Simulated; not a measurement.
# Ti4H: a trial structure relaxed, part 2 of 2

Aim: relax a trial structure of Ti4H and see where it ends.

DFT PBE, scalar-relativistic, plane waves, PAW.

**4. Spin check on a coarse mesh**

Contents of input.yaml:

```yaml
crystal:
  lattice:
    - [4.6302298196, 0.0, 0.0]
    - [0.0, 4.6302298196, 0.0]
    - [0.0, 0.0, 4.6302298196]
  atoms:
    - { symbol: Ti, position: [0.5, 0.5, 0.5], spin: 1.0 }
    - { symbol: Ti, position: [0.0, 0.5, 0.5], spin: 1.0 }
    - { symbol: Ti, position: [0.5, 0.0, 0.5], spin: 1.0 }
    - { symbol: Ti, position: [0.5, 0.5, 0.0], spin: 1.0 }
    - { symbol: H, position: [0.0, 0.0, 0.0] }
basis:
  ecutwfc: 420
kpoints:
  mp_grid: { grid: [4, 4, 4] }
hamiltonian:
  xc: pbe
scf:
  occupations: { method: gaussian, width: 0.1 }
  lower_state_search: "off"
output:
  forces: true
  stress: true
  eigenvalues: true
  populations: true
magnetization:
  spin_polarized: true
```

On the command line:

```console
$ dft run input.yaml --threads 1 --pin off --max-ram 2560MiB --backend cpu --events-out ev --progress --plain --runs-dir out
```

The log of the run (excerpt; [...] marks lines left out):

```text
[...]
SCF converged after 22 iterations
Magnetization: 0.0000 μB (24.5000 up, 24.5000 down)
Absolute magnetization: 0.0000 μB (∫|ρ↑−ρ↓|, with the PAW one-centre terms)
Spin contamination: 0.0000 ħ² per cell (⟨S²⟩ above its minimum at these occupations)
Per-site moments (μB) at R_I (Å): [(-1.5604253195410578e-7, 0.9549849002925), (2.377340106043216e-6, 0.9549849002925), (2.3773401060357457e-6, 0.9549849002925), (2.3773401061754075e-6, 0.9549849002925), (3.088933529484798e-6, 1.3505525978551716)]
Free energy (F): -10006.973955 eV
[...]
E sigma→0 (E₀):  -10006.954622 eV
Entropy (-TS):   -0.038666 eV (-7.733 meV/atom)
Fermi energy:    8.400315 eV
[...]
--- Forces (eV/Å), atoms counted from 1 ---
  atom   1  Ti     0.00000000     0.00000000    -0.00000000
  atom   2  Ti     0.00000000     0.00000000     0.00000000
  atom   3  Ti    -0.00000000    -0.00000000     0.00000000
  atom   4  Ti    -0.00000000     0.00000000     0.00000000
  atom   5  H     -0.00000000     0.00000000     0.00000000
[...]
--- Stress (GPa, compression-positive) ---
        0.070047      -0.000000       0.000000
       -0.000000       0.070047       0.000000
        0.000000       0.000000       0.070047
  P = ⅓ Tr σ = 0.0700 GPa (0.700 kbar)
--- Band table (eV; the first three rows and the last of 20) ---
[...]
--- Löwdin populations: 5 sites ---
  site symbol       q [e]    m [muB]
     0     Ti     12.2882     0.0000
     1     Ti     11.7111     0.0000
     2     Ti     11.7111     0.0000
     3     Ti     11.7111     0.0000
     4      H      1.1651     0.0000
  spilling = 0.008439 (of n_electrons = 49.000000)
```

Wall time 14 s (1 thread of Intel Xeon at 2.70GHz, shared host); peak memory 0.4 GiB.

By site:

```tsv
atom	Löwdin electrons
Ti1	12.29
Ti2	11.71
Ti3	11.71
Ti4	11.71
H5	1.17
```

The Löwdin counts miss 0.41 of the 49 electrons, which the atomic orbitals do not span, so they are no charges.

The same cell is solved with trial moments on Ti. The largest site moment that stays is 0.00 μB and the cell's total 0.00 μB. The workflow keeps spin only above 0.25 μB on a site, so the next run goes without spin.

**5. Full relaxation**

The end of the coarse run is made exact in the group found at a tolerance of 0.06 Å and reduced to its primitive cell.

Contents of input.yaml:

```yaml
crystal:
  lattice:
    - [4.6302298196, 0.0, 0.0]
    - [0.0, 4.6302298196, 0.0]
    - [0.0, 0.0, 4.6302298196]
  atoms:
    - { symbol: Ti, position: [0.5, 0.5, 0.5] }
    - { symbol: Ti, position: [0.0, 0.5, 0.5] }
    - { symbol: Ti, position: [0.5, 0.0, 0.5] }
    - { symbol: Ti, position: [0.5, 0.5, 0.0] }
    - { symbol: H, position: [0.0, 0.0, 0.0] }
basis:
  ecutwfc: 420
kpoints:
  mp_grid: { grid: [8, 8, 8] }
hamiltonian:
  xc: pbe
scf:
  occupations: { method: gaussian, width: 0.1 }
output:
  forces: true
  stress: true
  eigenvalues: true
relax:
  adjacent_minimum: "off"
  f_tol: 0.01
  max_steps: 80
  cell: { stress_tol: 0.05 }
```

On the command line:

```console
$ dft run input.yaml --threads 1 --pin off --max-ram 2560MiB --backend cpu --events-out ev --progress --plain --runs-dir out
```

The log of the run (excerpt; [...] marks lines left out):

```text
Warning: RAYON_NUM_THREADS=1 ignored (pool sized by the plan → 1); use --threads N
[...]
[... 4 set-up lines as earlier in the session ...]
[...]
Crystal: 5 atoms, lattice volume = 99.268 Å³
Basis set: ecut = 420 eV, 1935 PW (Γ), exchange–correlation on 64×64×64 points (8 copies of the dense FFT grid, shifted against one another)
Bands: 30, of which v1, the nominal top of the filled ones, is band 25 counted from 1 (24 counted from 0)
[... 1 set-up line as earlier in the session ...]
Space group: Pm-3m (ITA 221), of the structure as read, at distance tolerance 4.6e-5 Å
k-points: 35 of 512
[...]
SCF iter   1: F=—  HF=-10006.931291 eV  |F-HF|=—  |Δ(HF+E_count)|=         —  Δρ=1.13e-2  dr2=7.28e-2  ethr=1.77e-3  ⟨swp⟩=5.0  Hψ=4214  notcnv=0
[...]
  P = ⅓ Tr σ = 0.0002 GPa (0.002 kbar)
--- Band table (eV; the first three rows and the last of 35) ---
[...]
--- Relaxed structure (3 steps of the walk, 3 accepted, 1 SCFs on fresh bases) ---
  F+E_penalty+E_count = -10006.92458928 eV   max|allowed force component| = 9.123e-29 eV/Å   (the final SCF, on the basis selected at the relaxed cell)
  cell:  # Å, volume = 99.6074 Å³
    - [4.6355060655730504, -2.808647835564719e-35, 1.0833355937178202e-34]
    - [-2.808647835564719e-35, 4.6355060655730504, -4.012354050806741e-36]
    - [1.0833355937178202e-34, -4.012354050806741e-36, 4.6355060655730504]
  atoms:
    - { symbol: Ti, position: [0.49999999999999994, 0.49999999999999994, 0.49999999999999994] }
    - { symbol: Ti, position: [-1.6586426025136225e-37, 0.49999999999999994, 0.49999999999999994] }
    - { symbol: Ti, position: [0.49999999999999994, 1.3810738356914e-37, 0.49999999999999994] }
    - { symbol: Ti, position: [0.49999999999999994, 0.49999999999999994, -6.7699699461882665e-40] }
    - { symbol: H, position: [4.40048038065273e-37, -4.644199275660717e-37, 4.671279164502586e-38] }
```

Run time: 31 s. Hardware: 1 thread of Intel Xeon at 2.70GHz, shared host; peak memory 0.42 GiB.

Step by step:

| step | energy from step 1 (eV/cell) | largest force component (eV/Å) | pressure (GPa) | volume (Å³) |
| --- | --- | --- | --- | --- |
| 1 | 0.0000 | 0.0000 | 0.18 | 99.27 |
| 2 | -0.0001 | 0.0000 | 0.08 | 99.46 |
| 3 | -0.0001 | 0.0000 | 0.00 | 99.61 |
| 4 | -0.0002 | 0.0000 | 0.00 | 99.61 |

Step 1 is the start. Step 4 repeats the geometry before it on a plane-wave basis chosen anew for that cell, so its energy need not be comparable with the rows above.

|  | before | after | change |
| --- | --- | --- | --- |
| a (Å) | 4.630 | 4.636 | +0.1 % |
| b (Å) | 4.630 | 4.636 | +0.1 % |
| c (Å) | 4.630 | 4.636 | +0.1 % |
| volume (Å³/atom) | 19.85 | 19.92 | +0.3 % |
| shortest distance (Å) | 2.315 | 2.318 | +0.1 % |
| space group (0.01 Å) | Pm-3m | Pm-3m | same |

Forces and stress were held to the start's 48 operations: a distortion of lower symmetry was not tested.

**6. A run with other settings**

Edit input.yaml of step 5 so:

```diff
@@ -18,7 +18,9 @@
 scf:
-  occupations: { method: gaussian, width: 0.1 }
+  occupations: { method: fermi_dirac, width: 0.3 }
+  n_extra_bands: 0
+  max_iter: 60
 output:
   forces: true
+  eigenvalues: true
   stress: true
-  eigenvalues: true
 relax:
```

On the command line:

```console
$ dft run input.yaml --threads 1 --pin off --max-ram 2560MiB --backend cpu --events-out ev --progress --plain --runs-dir out
```

The log of the run:

```text
Error: inconsistent input (scf.n_extra_bands, scf.occupations.method): n_bands = 25 leaves no empty band above the 25 bands per channel that the deck's 49 electrons occupy, and the occupations search for the Fermi level (a smearing at a finite width, or tetrahedra): a level found among occupied bands alone can fill a metal as an insulator; raise scf.n_extra_bands until at least 26 bands are solved (omitted, it auto-derives to 33) (see scf.n_extra_bands in the input reference)
```

Run time: 0.11 s. Hardware: 1 thread of Intel Xeon at 2.70GHz, shared host; peak memory 0.083 GiB.

**7. Reading the log**

The program refused the input before any cycle. The line that matters: «inconsistent input (scf.n_extra_bands, scf.occupations.method): n_bands = 25 leaves no empty band above the 25 bands per channel that the deck's 49 electrons occupy ...»

In the input, scf.occupations.method is fermi_dirac; scf.occupations.width is 0.3; scf.n_extra_bands is 0. There are no spare bands for the search of the Fermi level.


**8. Outcome**

The summary covers parts 1 to 2. Changes of volume or cell count from the first structure of part 1.

| quantity | value |
| --- | --- |
| symmetry at the end (tolerance 0.05 Å) | space group Pm-3m (No. 221) |
| conventional cell | a = 4.636 Å, b = 4.636 Å, c = 4.636 Å, α = 90.00°, β = 90.00°, γ = 90.00° |
| volume | 19.92 Å³/atom |
| energy over the elements (uncorrected; H, N, O, F and Cl as molecules) | +1.53 eV/atom |
| gap on the mesh | none (metal) |

In words: The space group Pm-3m (No. 221) is kept, and the volume per atom grows by 64.6 % from the first guess. With a positive formation energy it can't be a ground state. No finished test with a distortion of lower symmetry is shown, so the end may be a saddle point. Other magnetic orders were not searched.
